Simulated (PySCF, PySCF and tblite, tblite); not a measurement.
# C₅H₂N₂O₂: a path driven as rotation about a bond, and NMR exchange, part 2 of 2

PySCF and tblite. Atoms count from 0. Earlier steps stand in the parts before.

### Step 10. Shieldings, start: PBE0/IGLO-II

Job settings and geometry (Å):

```
{"job": {"kind": "nmr", "xc": "PBE0", "basis": "IGLO-II", "pop": false}, "charge": 0, "multiplicity": 1}
N      0.450796     3.034787    -0.876068
C      0.074099     1.993898    -0.583262
C     -0.384871     0.716507    -0.223624
O     -1.700265     0.423949    -0.177567
C     -1.757927    -0.857764     0.195554
N     -0.608968    -1.408364     0.391048
C      0.310712    -0.432340     0.133297
C      1.752078    -0.649692     0.240477
O      2.585160     0.187655     0.022736
H     -2.715922    -1.325997     0.303965
H      2.000531    -1.679968     0.547481
```

Standard output:

```text
coarse grid: 10968 points
cycle   1  E = -451.0432435692  dE =  2.113e+00  |g| = 9.766e-01  |ddm| = 3.201e+00
cycle   2  E = -450.2810733250  dE =  7.622e-01  |g| = 2.147e+00  |ddm| = 2.633e+00
cycle   3  E = -451.2347874703  dE = -9.537e-01  |g| = 2.121e-01  |ddm| = 2.056e+00
cycle   4  E = -451.2392675274  dE = -4.480e-03  |g| = 1.466e-01  |ddm| = 1.927e-01
cycle   5  E = -451.2433353406  dE = -4.068e-03  |g| = 4.125e-02  |ddm| = 9.433e-02
cycle   6  E = -451.2436299204  dE = -2.946e-04  |g| = 1.324e-02  |ddm| = 2.912e-02
cycle   7  E = -451.2436616652  dE = -3.174e-05  |g| = 3.839e-03  |ddm| = 8.166e-03
cycle   8  E = -451.2436641316  dE = -2.466e-06  |g| = 1.764e-03  |ddm| = 3.597e-03
final grid: 111184 points
cycle   9  E = -451.2361344162  dE = -6.117e-05  |g| = 1.203e-02  |ddm| = 2.077e-02
cycle  10  E = -451.2360666649  dE =  6.775e-05  |g| = 2.273e-02  |ddm| = 1.927e-02
cycle  11  E = -451.2361571803  dE = -9.052e-05  |g| = 2.444e-03  |ddm| = 1.474e-02
cycle  12  E = -451.2361583056  dE = -1.125e-06  |g| = 7.336e-04  |ddm| = 1.963e-03
cycle  13  E = -451.2361584038  dE = -9.824e-08  |g| = 2.478e-04  |ddm| = 5.432e-04
cycle  14  E = -451.2361584140  dE = -1.017e-08  |g| = 1.325e-04  |ddm| = 2.006e-04
cycle  15  E = -451.2361584174  dE = -3.434e-09  |g| = 2.174e-05  |ddm| = 7.861e-05
cycle  16  E = -451.2361584175  dE = -6.287e-11  |g| = 1.463e-05  |ddm| = 2.371e-05
converged SCF energy = -451.2361584175

GIAO shielding tensors (ppm)
atom      isotropic    diamagn.    paramagn.     s11        s22        s33       span
  0 N      -76.491     337.707    -414.197   -243.535   -191.012    205.075    448.609
  1 C       77.178     261.409    -184.232    -31.895    -29.003    292.431    324.326
  2 C       57.193     257.677    -200.483    -15.314     65.992    120.901    136.215
  3 O        8.772     394.141    -385.369   -119.697    -62.000    208.013    327.711
  4 C       35.023     257.004    -221.981    -34.872     49.260     90.680    125.553
  5 N      -34.764     323.632    -358.396   -247.617    -86.405    229.728    477.345
  6 C       35.625     257.831    -222.206    -41.849     32.798    115.924    157.773
  7 C        0.894     246.339    -245.445    -90.254     -1.822     94.760    185.015
  8 O     -362.065     398.141    -760.206  -1040.260   -444.504    398.571   1438.831
  9 H       24.471      29.208      -4.738     20.647     25.380     27.385      6.738
 10 H       21.947      27.742      -5.795     19.502     22.395     23.943      4.442
```

Run time: 21 s. Hardware: 1 thread of INTEL XEON PLATINUM 8581C at 2.30GHz, shared host; peak memory 0.8 GiB.

Key values: HOMO -8.26 eV, LUMO -2.96 eV; dipole 4.91 D.

### Step 11. Single-point energy, saddle of leg 1: PBE0/IGLO-II

Job settings and geometry (Å):

```
{"job": {"kind": "sp", "xc": "PBE0", "basis": "IGLO-II", "pop": false}, "charge": 0, "multiplicity": 1}
N      0.478425     2.862830    -1.276558
C      0.067260     1.888810    -0.835631
C     -0.397912     0.678494    -0.300817
O     -1.721273     0.399162    -0.196304
C     -1.772980    -0.813547     0.340801
N     -0.616581    -1.338592     0.592299
C      0.295674    -0.409626     0.195162
C      1.763883    -0.612112     0.304458
O      2.405931    -0.424812     1.292053
H     -2.725084    -1.268836     0.527096
H      2.222657    -0.961771    -0.642561
```

Standard output:

```text
coarse grid: 10968 points
cycle   1  E = -451.0403686858  dE =  2.107e+00  |g| = 9.617e-01  |ddm| = 3.205e+00
cycle   2  E = -450.2807944656  dE =  7.596e-01  |g| = 2.164e+00  |ddm| = 2.366e+00
cycle   3  E = -451.2229164355  dE = -9.421e-01  |g| = 1.928e-01  |ddm| = 1.828e+00
cycle   4  E = -451.2265717807  dE = -3.655e-03  |g| = 1.374e-01  |ddm| = 1.767e-01
cycle   5  E = -451.2301827291  dE = -3.611e-03  |g| = 3.276e-02  |ddm| = 8.466e-02
cycle   6  E = -451.2303498053  dE = -1.671e-04  |g| = 1.438e-02  |ddm| = 2.561e-02
cycle   7  E = -451.2303893761  dE = -3.957e-05  |g| = 3.471e-03  |ddm| = 8.810e-03
cycle   8  E = -451.2303912692  dE = -1.893e-06  |g| = 1.639e-03  |ddm| = 2.844e-03
final grid: 111184 points
cycle   9  E = -451.2232009249  dE = -5.833e-05  |g| = 1.227e-02  |ddm| = 1.958e-02
cycle  10  E = -451.2231259342  dE =  7.499e-05  |g| = 2.369e-02  |ddm| = 1.864e-02
cycle  11  E = -451.2232244802  dE = -9.855e-05  |g| = 2.363e-03  |ddm| = 1.425e-02
cycle  12  E = -451.2232255748  dE = -1.095e-06  |g| = 7.043e-04  |ddm| = 1.816e-03
cycle  13  E = -451.2232256636  dE = -8.878e-08  |g| = 2.587e-04  |ddm| = 5.371e-04
cycle  14  E = -451.2232256754  dE = -1.178e-08  |g| = 1.264e-04  |ddm| = 2.048e-04
cycle  15  E = -451.2232256785  dE = -3.138e-09  |g| = 2.102e-05  |ddm| = 7.885e-05
cycle  16  E = -451.2232256786  dE = -6.378e-11  |g| = 1.340e-05  |ddm| = 2.114e-05
converged SCF energy = -451.2232256786
```

It took 10 s on 1 thread of INTEL XEON PLATINUM 8581C at 2.30GHz, shared host; peak memory 0.67 GiB.

Key values: HOMO -8.28 eV, LUMO -2.22 eV; dipole 3.82 D.

### Step 12. Shieldings, end: PBE0/IGLO-II

Job settings and geometry (Å):

```
{"job": {"kind": "nmr", "xc": "PBE0", "basis": "IGLO-II", "pop": false}, "charge": 0, "multiplicity": 1}
N      0.519077     2.653042    -1.628837
C      0.089177     1.745495    -1.077036
C     -0.390905     0.620293    -0.391359
O     -1.708481     0.371271    -0.255952
C     -1.773056    -0.767175     0.443346
N     -0.628015    -1.262394     0.763618
C      0.299033    -0.404441     0.248535
C      1.752337    -0.560950     0.364346
O      2.313448    -1.459096     0.922203
H     -2.734295    -1.176901     0.682082
H      2.298811     0.265128    -0.134253
```

Standard output:

```text
coarse grid: 10968 points
cycle   1  E = -451.0292121835  dE =  2.127e+00  |g| = 1.001e+00  |ddm| = 3.195e+00
cycle   2  E = -448.2239595084  dE =  2.805e+00  |g| = 3.026e+00  |ddm| = 2.822e+00
cycle   3  E = -451.1321673456  dE = -2.908e+00  |g| = 6.599e-01  |ddm| = 2.599e+00
cycle   4  E = -451.2315063567  dE = -9.934e-02  |g| = 1.994e-01  |ddm| = 5.512e-01
cycle   5  E = -451.2349050476  dE = -3.399e-03  |g| = 1.600e-01  |ddm| = 2.117e-01
cycle   6  E = -451.2400877445  dE = -5.183e-03  |g| = 4.467e-02  |ddm| = 1.169e-01
cycle   7  E = -451.2404609743  dE = -3.732e-04  |g| = 1.522e-02  |ddm| = 3.138e-02
cycle   8  E = -451.2405000025  dE = -3.903e-05  |g| = 6.010e-03  |ddm| = 1.046e-02
cycle   9  E = -451.2405060541  dE = -6.052e-06  |g| = 2.496e-03  |ddm| = 5.602e-03
final grid: 111184 points
cycle  10  E = -451.2333094654  dE = -6.066e-05  |g| = 1.146e-02  |ddm| = 1.953e-02
cycle  11  E = -451.2332540593  dE =  5.541e-05  |g| = 2.077e-02  |ddm| = 1.809e-02
cycle  12  E = -451.2333297502  dE = -7.569e-05  |g| = 2.886e-03  |ddm| = 1.385e-02
cycle  13  E = -451.2333312309  dE = -1.481e-06  |g| = 8.435e-04  |ddm| = 1.969e-03
cycle  14  E = -451.2333313387  dE = -1.078e-07  |g| = 3.745e-04  |ddm| = 6.002e-04
cycle  15  E = -451.2333313674  dE = -2.868e-08  |g| = 1.115e-04  |ddm| = 2.599e-04
cycle  16  E = -451.2333313699  dE = -2.472e-09  |g| = 1.900e-05  |ddm| = 7.747e-05
cycle  17  E = -451.2333313699  dE = -6.094e-11  |g| = 7.930e-06  |ddm| = 2.076e-05
converged SCF energy = -451.2333313699

GIAO shielding tensors (ppm)
atom      isotropic    diamagn.    paramagn.     s11        s22        s33       span
  0 N      -75.724     337.534    -413.258   -250.044   -180.827    203.698    453.742
  1 C       77.392     261.626    -184.233    -31.044    -29.307    292.528    323.573
  2 C       50.100     258.750    -208.650    -24.003     54.926    119.376    143.379
  3 O       11.189     394.057    -382.868   -132.757    -40.039    206.364    339.121
  4 C       34.487     257.076    -222.589    -36.016     50.722     88.756    124.772
  5 N      -34.120     321.609    -355.730   -262.297    -81.327    241.264    503.560
  6 C       33.103     257.094    -223.991    -48.719     31.353    116.675    165.393
  7 C        7.479     248.383    -240.905    -85.256      5.227    102.465    187.721
  8 O     -372.914     394.341    -767.255  -1104.595   -429.472    415.326   1519.921
  9 H       24.443      29.008      -4.565     20.513     25.441     27.376      6.863
 10 H       21.716      29.580      -7.864     18.797     22.444     23.906      5.109
```

Wall time 22 s (1 thread of INTEL XEON PLATINUM 8581C at 2.30GHz, shared host); peak memory 1 GiB.

In short: HOMO -8.23 eV, LUMO -2.95 eV; dipole 3.28 D.

### Step 13. Second level: PBE0/IGLO-II + D3(BJ)

Job settings and geometry (Å):

```
{"job": {"smiles": "N#Cc1ocnc1C=O", "charge": 0, "mult": 1, "motion": "rotation", "what": "aryl carbonyl or vinyl", "atoms": [6, 7], "drives": [{"terms": [["t", [5, 6, 7, 8], 0.25], ["t", [5, 6, 7, 10], 0.25], ["t", [2, 6, 7, 8], 0.25], ["t", [2, 6, 7, 10], 0.25]], "by": 180, "n": 12}], "study": "path", "level": {"kind": "nmr", "xc": "PBE0", "basis": "IGLO-II", "wide": true}, "fields": [60, 600, 800], "first": 1, "seed": 379, "kind": "pathvar"}, "charge": 0, "multiplicity": 1}
N      0.450796     3.034787    -0.876068
C      0.074099     1.993898    -0.583262
C     -0.384871     0.716507    -0.223624
O     -1.700265     0.423949    -0.177567
C     -1.757927    -0.857764     0.195554
N     -0.608968    -1.408364     0.391048
C      0.310712    -0.432340     0.133297
C      1.752078    -0.649692     0.240477
O      2.585160     0.187655     0.022736
H     -2.715922    -1.325997     0.303965
H      2.000531    -1.679968     0.547481
```

Standard output:

```text
stationary points (kcal/mol above the start)
  n  kind          group   xTB      DFT    lowest mode
  0  minimum      Cs       0.00     0.00      93.1
  1  saddle       C1       5.99     8.20    -120.9
  2  minimum      Cs       2.53     1.81      95.4

GFN2-xTB energies: T/K, barrier G, reaction G (kcal/mol), k forward, k back (1/s)
 150.00     5.70     2.41   3.14e+04   1.03e+08
 200.00     5.76     2.40   4.27e+06   1.78e+09
 250.00     5.83     2.38   8.31e+07      1e+10
 298.15     5.92     2.37   5.73e+08   3.11e+10
 350.00     6.02     2.35   2.55e+09   7.47e+10
 400.00     6.12     2.33   7.52e+09   1.41e+11
 500.00     6.36     2.30   3.45e+10   3.48e+11

PBE0/pcSseg-1 + D3(BJ) energies: T/K, barrier G, reaction G (kcal/mol), k forward, k back (1/s)
 150.00     8.35     1.94       4.21   2.81e+03
 200.00     8.41     1.92   5.32e+03   6.72e+05
 250.00     8.49     1.91   3.95e+05   1.83e+07
 298.15     8.57     1.89   6.45e+06   1.57e+08
 350.00     8.67     1.87   5.59e+07   8.27e+08
 400.00     8.78     1.86   2.65e+08   2.74e+09
 500.00     9.02     1.82   2.38e+09   1.49e+10

PBE0/IGLO-II + D3(BJ) energies: T/K, barrier G, reaction G (kcal/mol), k forward, k back (1/s)
 150.00     7.90     1.69       19.2   5.66e+03
 200.00     7.96     1.68   1.66e+04   1.14e+06
 250.00     8.04     1.66   9.81e+05   2.79e+07
 298.15     8.12     1.65   1.39e+07   2.23e+08
 350.00     8.22     1.63   1.07e+08   1.12e+09
 400.00     8.33     1.61   4.69e+08   3.57e+09
 500.00     8.57     1.58   3.75e+09   1.83e+10
```

Run time: 1.9 min. Hardware: 1 thread of INTEL XEON PLATINUM 8581C at 2.30GHz, shared host; peak memory 1 GiB. This counts the runs that the step sums up.

Barriers by level (kcal/mol; entropies in cal/(mol K)). Zero-point and thermal terms come from xTB in every row. ΔG‡ leaves symmetry out; the rate counts equivalent paths (a factor of 2); effective ΔG‡, where given, is the barrier that would give that rate by Eyring's equation alone:

```
                 level   ΔE‡  with zero-point   ΔH‡   ΔS‡  ΔG‡ (298 K)  ΔE of reaction  k at 298 K (1/s)  effective ΔG‡
              GFN2-xTB  5.99             5.61  5.23  -2.3         5.92            2.53           5.7e+08           5.50
PBE0/pcSseg-1 + D3(BJ)  8.65             8.27  7.89  -2.3         8.57            2.05           6.4e+06           8.16
 PBE0/IGLO-II + D3(BJ)  8.20             7.82  7.43  -2.3         8.12            1.81           1.4e+07           7.71
```

### Step 14. Results

The summary covers parts 1 to 2.

```
                        quantity                             value
barrier (PBE0/pcSseg-1 + D3(BJ))  ΔE‡ 8.7, ΔG‡(298 K) 8.6 kcal/mol
              barrier (GFN2-xTB)                  ΔE‡ 6.0 kcal/mol
                   rate at 298 K                       6.4e+06 s⁻¹
                 end of the path       2.0 kcal/mol from the start
```

**Reading.** The barrier is 8.7 kcal/mol at the DFT level (xTB: 6.0); with thermal terms and the count of paths the DFT value gives a rate of 6.4e+06 s⁻¹ at 298 K. An error of 1.4 kcal/mol changes that rate tenfold. PBE0/IGLO-II + D3(BJ) moves the barrier from 8.7 to 8.2 kcal/mol.

Hardware used for the timed runs behind this: one thread of Intel Xeon Platinum 8581C. The machines were shared with other jobs.
